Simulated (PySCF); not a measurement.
**TlCl⁺: the SCF solver's settings**

Aim: find out which solver settings change the answer for TlCl⁺.

The runs use PySCF 2.14.0; method and basis as typed in the scripts.

7 further runs of the same task are left out: 2 for a known fault of the program, 5 that didn't finish.

### 1 The system as given

TlCl⁺: 2 atoms, charge 1, spin multiplicity 2.

Bond lengths: Tl1–Cl2 2.250 Å.

### 2 The run that the others are compared with

Contents of input.py:

```python
from pyscf import gto, scf

mol = gto.M(
    atom='Tl 0 0 0; Cl 0 0 2.25',
    basis='lanl2dz',
    ecp={'Tl': 'lanl2dz', 'Cl': 'lanl2dz'},
    charge=1,
    spin=1,
    verbose=4,
)
mf = scf.UHF(mol)
mf.kernel()
mf.stability(internal=True, external=True)
mf.dip_moment()
print('orbital energies (hartree):', [e[max(0, n-3):n+3].round(4) for e, n in zip(mf.mo_energy, mol.nelec)])
```

On the command line:

```
OMP_NUM_THREADS=1 python input.py
```

The log of this run is left out.

It gives: E(SCF) = -64.581476 Eh, 13 cycles, ⟨S²⟩ = 0.783, internal stable; real -> complex stable; UHF/UKS -> GHF/GKS stable.

The bond length is a typed value, not an optimised one. The dipole of an ion depends on the origin.

### 3 Damping 0.8

Variant 1 changes damping: none → 0.8.

Changes to input.py since step 2:

```diff
@@ -11,2 +11,4 @@
 mf = scf.UHF(mol)
+mf.damp = 0.8
+mf.diis_start_cycle = 8
 mf.kernel()
```

On the command line:

```
OMP_NUM_THREADS=1 python input.py
```

The log of the run:

```text
PySCF version 2.14.0

[INPUT] verbose = 4
[INPUT] num. atoms = 2
[INPUT] num. electrons = 19
[INPUT] charge = 1
[INPUT] spin (= nelec alpha-beta = 2S) = 1
[INPUT] symmetry False subgroup None
[INPUT] Mole.unit = angstrom
[INPUT] Symbol           X                Y                Z      unit          X                Y                Z       unit  Magmom
[INPUT]  1 Tl     0.000000000000   0.000000000000   0.000000000000 AA    0.000000000000   0.000000000000   0.000000000000 Bohr   0.0
[INPUT]  2 Cl     0.000000000000   0.000000000000   2.250000000000 AA    0.000000000000   0.000000000000   4.251883780271 Bohr   0.0

nuclear repulsion = 21.40227830832
number of shells = 10
number of NR pGTOs = 39
number of NR cGTOs = 26
basis = lanl2dz
ecp = {'Tl': 'lanl2dz', 'Cl': 'lanl2dz'}

******** <class 'pyscf.scf.uhf.UHF'> ********
method = UHF
initial guess = minao
damping factor = 0.8
level_shift factor = 0
DIIS = <class 'pyscf.scf.diis.CDIIS'>
diis_start_cycle = 8
diis_space = 8
diis_damp = 0
SCF conv_tol = 1e-09
SCF conv_tol_grad = None
SCF max_cycles = 50
direct_scf = True
direct_scf_tol = 1e-13
number electrons alpha = 10  beta = 9
Set gradient conv threshold to 3.16228e-05
init E= -53.5752349403888
[... the frontier-level lines of each cycle are left out ...]

cycle= 1 E= -57.5904024658406  delta_E= -4.02  |g|= 3.32  |ddm|= 4.85

cycle= 2 E= -64.3993422161813  delta_E= -6.81  |g|= 0.621  |ddm|= 2.78
cycle= 3 E= -64.4974138526078  delta_E= -0.0981  |g|= 0.429  |ddm|= 0.18
cycle= 4 E= -64.5373243279202  delta_E= -0.0399  |g|= 0.309  |ddm|= 0.103
cycle= 5 E= -64.5565094127255  delta_E= -0.0192  |g|= 0.228  |ddm|= 0.0678
cycle= 6 E= -64.566556630821  delta_E= -0.01  |g|= 0.17  |ddm|= 0.0482
cycle= 7 E= -64.5721368028091  delta_E= -0.00558  |g|= 0.129  |ddm|= 0.0359
cycle= 8 E= -64.5803839824763  delta_E= -0.00825  |g|= 0.0361  |ddm|= 0.129
cycle= 9 E= -64.5812826327174  delta_E= -0.000899  |g|= 0.0114  |ddm|= 0.0439
cycle= 10 E= -64.5814244997187  delta_E= -0.000142  |g|= 0.0049  |ddm|= 0.0159
cycle= 11 E= -64.5814753146356  delta_E= -5.08e-05  |g|= 0.000654  |ddm|= 0.0164
cycle= 12 E= -64.5814760954945  delta_E= -7.81e-07  |g|= 0.00022  |ddm|= 0.00182
cycle= 13 E= -64.5814761629977  delta_E= -6.75e-08  |g|= 5.93e-05  |ddm|= 0.000425
cycle= 14 E= -64.5814761736627  delta_E= -1.07e-08  |g|= 2.57e-05  |ddm|= 0.000164
cycle= 15 E= -64.5814761768449  delta_E= -3.18e-09  |g|= 1.34e-05  |ddm|= 0.000103
cycle= 16 E= -64.5814761779587  delta_E= -1.11e-09  |g|= 2.2e-06  |ddm|= 0.0001
cycle= 17 E= -64.5814761779791  delta_E= -2.04e-11  |g|= 4.12e-07  |ddm|= 1.42e-05
Extra cycle  E= -64.5814761779793  delta_E= -2.27e-13  |g|= 1.92e-07  |ddm|= 6.82e-07
converged SCF energy = -64.5814761779793  <S^2> = 0.78272927  2S+1 = 2.0324658
uhf_internal: lowest eigs of H = [0.13793097 0.1379329  0.24346387]
<class 'pyscf.scf.uhf.UHF'> wavefunction is stable in the internal stability analysis
uhf_real2complex: lowest eigs of H = [0.07464087 0.07464138 0.1994914 ]
<class 'pyscf.scf.uhf.UHF'> wavefunction is stable in the real -> complex stability analysis
uhf_external: lowest eigs of H = [5.39387852e-06 6.86002839e-02 6.86066137e-02]
<class 'pyscf.scf.uhf.UHF'> wavefunction is stable in the UHF/UKS -> GHF/GKS stability analysis

WARN: System has nonzero charge 1; the dipole moment is origin-dependent.
Location of origin: [0. 0. 0.]

Dipole moment(X, Y, Z, Debye):  0.00000, -0.00000, -1.01750
orbital energies (hartree): [array([-0.7025, -0.7025, -0.6392, -0.1811, -0.1811, -0.1015]), array([-0.7146, -0.6842, -0.6842, -0.2934, -0.1614, -0.1614])]
```

Run time: 0.76 s. Hardware: 1 thread of Arm Neoverse V2, shared host.

Result: E(SCF) = -64.581476 Eh (no change), 17 cycles, ⟨S²⟩ = 0.783, internal stable; real -> complex stable; UHF/UKS -> GHF/GKS stable.

The script also starts DIIS later, which adds to the count of cycles.

### 4 Initial guess 1e

Variant 2 changes initial guess: minao → 1e.

Changes to input.py since step 2:

```diff
@@ -11,2 +11,3 @@
 mf = scf.UHF(mol)
+mf.init_guess = '1e'
 mf.kernel()
```

On the command line:

```
OMP_NUM_THREADS=1 python input.py
```

The log of the run:

```text
PySCF version 2.14.0

[INPUT] verbose = 4
[INPUT] num. atoms = 2
[INPUT] num. electrons = 19
[INPUT] charge = 1
[INPUT] spin (= nelec alpha-beta = 2S) = 1
[INPUT] symmetry False subgroup None
[INPUT] Mole.unit = angstrom
[INPUT] Symbol           X                Y                Z      unit          X                Y                Z       unit  Magmom
[INPUT]  1 Tl     0.000000000000   0.000000000000   0.000000000000 AA    0.000000000000   0.000000000000   0.000000000000 Bohr   0.0
[INPUT]  2 Cl     0.000000000000   0.000000000000   2.250000000000 AA    0.000000000000   0.000000000000   4.251883780271 Bohr   0.0

nuclear repulsion = 21.40227830832
number of shells = 10
number of NR pGTOs = 39
number of NR cGTOs = 26
basis = lanl2dz
ecp = {'Tl': 'lanl2dz', 'Cl': 'lanl2dz'}

******** <class 'pyscf.scf.uhf.UHF'> ********
method = UHF
initial guess = 1e
damping factor = 0
level_shift factor = 0
DIIS = <class 'pyscf.scf.diis.CDIIS'>
diis_start_cycle = 1
diis_space = 8
diis_damp = 0
SCF conv_tol = 1e-09
SCF conv_tol_grad = None
SCF max_cycles = 50
direct_scf = True
direct_scf_tol = 1e-13
number electrons alpha = 10  beta = 9
Set gradient conv threshold to 3.16228e-05
Initial guess from hcore.
[... the frontier-level lines of each cycle are left out ...]

init E= -58.9093596991593
cycle= 1 E= -64.0083500103498  delta_E= -5.1  |g|=  1.2  |ddm|= 3.82
cycle= 2 E= -64.5241936061386  delta_E= -0.516  |g|= 0.392  |ddm|= 0.982
cycle= 3 E= -64.5779159548584  delta_E= -0.0537  |g|= 0.0442  |ddm|= 0.238
cycle= 4 E= -64.5807243401478  delta_E= -0.00281  |g|= 0.0137  |ddm|= 0.0912
cycle= 5 E= -64.5811709820004  delta_E= -0.000447  |g|= 0.00763  |ddm|= 0.033
cycle= 6 E= -64.5813805992484  delta_E= -0.00021  |g|= 0.0037  |ddm|= 0.0272
cycle= 7 E= -64.5814640910029  delta_E= -8.35e-05  |g|= 0.00156  |ddm|= 0.0215
cycle= 8 E= -64.5814756013661  delta_E= -1.15e-05  |g|= 0.000404  |ddm|= 0.00935
cycle= 9 E= -64.5814761719704  delta_E= -5.71e-07  |g|= 5.65e-05  |ddm|= 0.0022
cycle= 10 E= -64.5814761777085  delta_E= -5.74e-09  |g|= 1.15e-05  |ddm|= 0.000161
cycle= 11 E= -64.5814761779719  delta_E= -2.63e-10  |g|= 1.92e-06  |ddm|= 3.53e-05
Extra cycle  E= -64.5814761779778  delta_E= -5.97e-12  |g|= 8.38e-07  |ddm|= 3.3e-06
converged SCF energy = -64.5814761779778  <S^2> = 0.78272928  2S+1 = 2.0324658
uhf_internal: lowest eigs of H = [0.13793712 0.13794615 0.24346844]
<class 'pyscf.scf.uhf.UHF'> wavefunction is stable in the internal stability analysis
uhf_real2complex: lowest eigs of H = [0.07464096 0.07464112 0.19955015]
<class 'pyscf.scf.uhf.UHF'> wavefunction is stable in the real -> complex stability analysis
uhf_external: lowest eigs of H = [1.25128104e-07 6.85967121e-02 6.86066749e-02]
<class 'pyscf.scf.uhf.UHF'> wavefunction is stable in the UHF/UKS -> GHF/GKS stability analysis

WARN: System has nonzero charge 1; the dipole moment is origin-dependent.
Location of origin: [0. 0. 0.]

Dipole moment(X, Y, Z, Debye):  0.00000, -0.00000, -1.01749
orbital energies (hartree): [array([-0.7025, -0.7025, -0.6392, -0.1811, -0.1811, -0.1015]), array([-0.7146, -0.6842, -0.6842, -0.2934, -0.1614, -0.1614])]
```

Wall time 0.71 s (1 thread of Arm Neoverse V2, shared host).

This run: E(SCF) = -64.581476 Eh (no change), 11 cycles, ⟨S²⟩ = 0.783, internal stable; real -> complex stable; UHF/UKS -> GHF/GKS stable.

### 5 Smearing width 0.005 hartree

Variant 3 changes smearing width: none → 0.005 hartree; step after the SCF: stability → none.

Changes to input.py since step 2:

```diff
@@ -11,4 +11,4 @@
 mf = scf.UHF(mol)
+mf = scf.addons.smearing_(mf, sigma=0.005, method='fermi')
 mf.kernel()
-mf.stability(internal=True, external=True)
 mf.dip_moment()
```

On the command line:

```
OMP_NUM_THREADS=1 python input.py
```

The log of the run:

```text
PySCF version 2.14.0

[INPUT] verbose = 4
[INPUT] num. atoms = 2
[INPUT] num. electrons = 19
[INPUT] charge = 1
[INPUT] spin (= nelec alpha-beta = 2S) = 1
[INPUT] symmetry False subgroup None
[INPUT] Mole.unit = angstrom
[INPUT] Symbol           X                Y                Z      unit          X                Y                Z       unit  Magmom
[INPUT]  1 Tl     0.000000000000   0.000000000000   0.000000000000 AA    0.000000000000   0.000000000000   0.000000000000 Bohr   0.0
[INPUT]  2 Cl     0.000000000000   0.000000000000   2.250000000000 AA    0.000000000000   0.000000000000   4.251883780271 Bohr   0.0

nuclear repulsion = 21.40227830832
number of shells = 10
number of NR pGTOs = 39
number of NR cGTOs = 26
basis = lanl2dz
ecp = {'Tl': 'lanl2dz', 'Cl': 'lanl2dz'}

******** <class 'pyscf.scf.smearing.SmearingUHF'> ********
method = SmearingUHF
initial guess = minao
damping factor = 0
level_shift factor = 0
DIIS = <class 'pyscf.scf.diis.CDIIS'>
diis_start_cycle = 1
diis_space = 8
diis_damp = 0
SCF conv_tol = 1e-09
SCF conv_tol_grad = None
SCF max_cycles = 50
direct_scf = True
direct_scf_tol = 1e-13
number electrons alpha = 10  beta = 9
Set gradient conv threshold to 3.16228e-05
init E= -53.5752349403888
    sigma = 0.005  Optimized mu = 0.106047694067  entropy = 3.6926469322
    Total E(T) = -57.6782060301064  Free energy = -57.6966692647674  E0 = -57.6874376474369
cycle= 1 E= -57.6782060301064  delta_E= -4.1  |g|= 3.92  |ddm|= 4.74
    sigma = 0.005  Optimized mu = -1.05779297185  entropy = 2.27353390903
    Total E(T) = -62.7436553037399  Free energy = -62.755022973285  E0 = -62.7493391385124
cycle= 2 E= -62.7436553037399  delta_E= -5.07  |g|= 2.97  |ddm|= 3.25
    sigma = 0.005  Optimized mu = -0.729175086864  entropy = 1.38629436112
    Total E(T) = -64.37043721742  Free energy = -64.3773686892256  E0 = -64.3739029533228
cycle= 3 E= -64.37043721742  delta_E= -1.63  |g|= 0.647  |ddm|= 1.42
    sigma = 0.005  Optimized mu = -0.473220888522  entropy = 1.38629590816
    Total E(T) = -64.4453570098776  Free energy = -64.4522884894184  E0 = -64.448822749648
cycle= 4 E= -64.4453570098776  delta_E= -0.0749  |g|= 0.447  |ddm|= 0.548
    sigma = 0.005  Optimized mu = -0.462036419896  entropy = 1.38629436112
    Total E(T) = -64.4939009642172  Free energy = -64.5008324360228  E0 = -64.49736670012
cycle= 5 E= -64.4939009642172  delta_E= -0.0485  |g|= 0.0227  |ddm|= 0.204
    sigma = 0.005  Optimized mu = -0.469067335024  entropy = 1.38629436112
    Total E(T) = -64.4944122344029  Free energy = -64.5013437062085  E0 = -64.4978779703057
cycle= 6 E= -64.4944122344029  delta_E= -0.000511  |g|= 0.00711  |ddm|= 0.0275
    sigma = 0.005  Optimized mu = -0.469009770956  entropy = 1.38629436112
    Total E(T) = -64.4944531388873  Free energy = -64.5013846106929  E0 = -64.4979188747901
cycle= 7 E= -64.4944531388873  delta_E= -4.09e-05  |g|= 0.0031  |ddm|= 0.0101
    sigma = 0.005  Optimized mu = -0.468651465319  entropy = 1.38629436112
    Total E(T) = -64.494455820482  Free energy = -64.5013872922876  E0 = -64.4979215563848
cycle= 8 E= -64.494455820482  delta_E= -2.68e-06  |g|= 0.000355  |ddm|= 0.00227
    sigma = 0.005  Optimized mu = -0.468646963018  entropy = 1.38629436112
    Total E(T) = -64.4944559448606  Free energy = -64.5013874166662  E0 = -64.4979216807634
cycle= 9 E= -64.4944559448606  delta_E= -1.24e-07  |g|= 4.31e-05  |ddm|= 0.000613
    sigma = 0.005  Optimized mu = -0.468646763841  entropy = 1.38629436112
    Total E(T) = -64.4944559469996  Free energy = -64.5013874188052  E0 = -64.4979216829024
cycle= 10 E= -64.4944559469996  delta_E= -2.14e-09  |g|= 7.1e-06  |ddm|= 9.54e-05
    sigma = 0.005  Optimized mu = -0.468646460774  entropy = 1.38629436112
    Total E(T) = -64.4944559470351  Free energy = -64.5013874188407  E0 = -64.4979216829379
cycle= 11 E= -64.4944559470351  delta_E= -3.55e-11  |g|= 5.97e-07  |ddm|= 1.08e-05
    sigma = 0.005  Optimized mu = -0.468646550681  entropy = 1.38629436112
    Total E(T) = -64.4944559470355  Free energy = -64.5013874188411  E0 = -64.4979216829383
Extra cycle  E= -64.4944559470355  delta_E= -4.26e-13  |g|= 3.42e-07  |ddm|= 8.12e-07
converged SCF energy = -64.4944559470355  <S^2> = -3.5527137e-15  2S+1 = 1

WARN: System has nonzero charge 1; the dipole moment is origin-dependent.
Location of origin: [0. 0. 0.]

Dipole moment(X, Y, Z, Debye):  0.00000, -0.00000, -1.52298
orbital energies (hartree): [array([-0.6865, -0.6865, -0.4686, -0.174 , -0.174 , -0.0905]), array([-0.7585, -0.6865, -0.6865, -0.4686, -0.174 , -0.174 ])]
```

Wall time 0.57 s (1 thread of Arm Neoverse V2, shared host).

This run: E(SCF) = -64.494456 Eh, 11 cycles, ⟨S²⟩ = 0.000.

Smearing with one chemical potential does not keep the typed spin. The energy is that at the smeared occupations, without the entropy term. Smearing with one chemical potential need not keep the typed spin, and ⟨S²⟩ has no meaning at fractional occupations. Both spins end with the same levels: the smearing has lost the typed open shell.

(Part 1 of 2 ends here.)
